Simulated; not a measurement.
**Hg2O: a closer look at a trial structure**

Method: DFT PBE, scalar-relativistic, plane waves, PAW.

## (1) The structure to begin with

It takes space group P-4m2 (No. 115, tetragonal). Conventional cell: a = 3.470 Å, b = 3.470 Å, c = 4.820 Å, α = 90.00°, β = 90.00°, γ = 90.00°. Hg (site symmetry 2mm) has 2 O at 2.30 Å as nearest neighbours. Around O (site symmetry -4m2) lie 4 Hg at 2.30 Å.

Structure file:

```cif
data_structure
_symmetry_space_group_name_H-M 'P-4m2'
_symmetry_Int_Tables_number 115
_cell_length_a 3.4697
_cell_length_b 3.4697
_cell_length_c 4.8202
_cell_angle_alpha 90.000
_cell_angle_beta 90.000
_cell_angle_gamma 90.000
_cell_volume 58.03
loop_
_atom_site_label
_atom_site_type_symbol
_atom_site_symmetry_multiplicity
_atom_site_Wyckoff_symbol
_atom_site_fract_x
_atom_site_fract_y
_atom_site_fract_z
_atom_site_occupancy
Hg1 Hg 2 g 0.50000 0.00000 0.68573 1
O1 O 1 a 0.00000 0.00000 0.00000 1
```

It is the end of an earlier relaxation with the same method, from an invented guess; it needn't be the stable form of this composition. At a tolerance of 0.05 Å it has space group P-4m2 (No. 115); it has 19.34 Å³/atom, an uncorrected energy of -0.08 eV/atom over the elements.

## (2) Static run: bands, density of states and charges

input.yaml

```yaml
crystal:
  lattice:
    - [3.4696957255, 0.0, 0.0]
    - [0.0, 3.4696957255, 0.0]
    - [0.0, 0.0, 4.8201873076]
  atoms:
    - { symbol: Hg, position: [0.5, 0.0, 0.6857290692] }
    - { symbol: Hg, position: [0.0, 0.5, 0.3142709308] }
    - { symbol: O, position: [0.0, 0.0, 0.0] }
basis:
  ecutwfc: 420
kpoints:
  mp_grid: { grid: [14, 14, 10] }
  band_path:
    path:
      - [[0.0, 0.0, 0.0], [0.0, 0.5, 0.0], [0.5, 0.5, 0.0], [0.0, 0.0, 0.0], [0.0, 0.0, 0.5], [0.0, 0.5, 0.5], [0.5, 0.5, 0.5], [0.0, 0.0, 0.5]]
      - [[0.0, 0.5, 0.0], [0.0, 0.5, 0.5]]
      - [[0.5, 0.5, 0.0], [0.5, 0.5, 0.5]]
    npoints: 14
hamiltonian:
  xc: pbe
scf:
  occupations: { method: gaussian, width: 0.1 }
  n_extra_bands: 7
output:
  forces: true
  stress: true
  eigenvalues: true
  populations: true
  dos: { projected: true, de: 0.02, nscf_kmesh: { grid: [17, 17, 12] } }
  bader: true
  write_density: true
  write_potential: true
  elf: true
  volumetric_format: npy
```

Started as:

```sh
> dft run input.yaml --threads 1 --pin off --max-ram 2048MiB --backend cpu --events-out ev --progress --plain --runs-dir out
```

Q: Estimate wall time and peak memory on 1 thread of Arm Neoverse V2, shared host.

About 83 s, with a peak of 0.59 GiB.
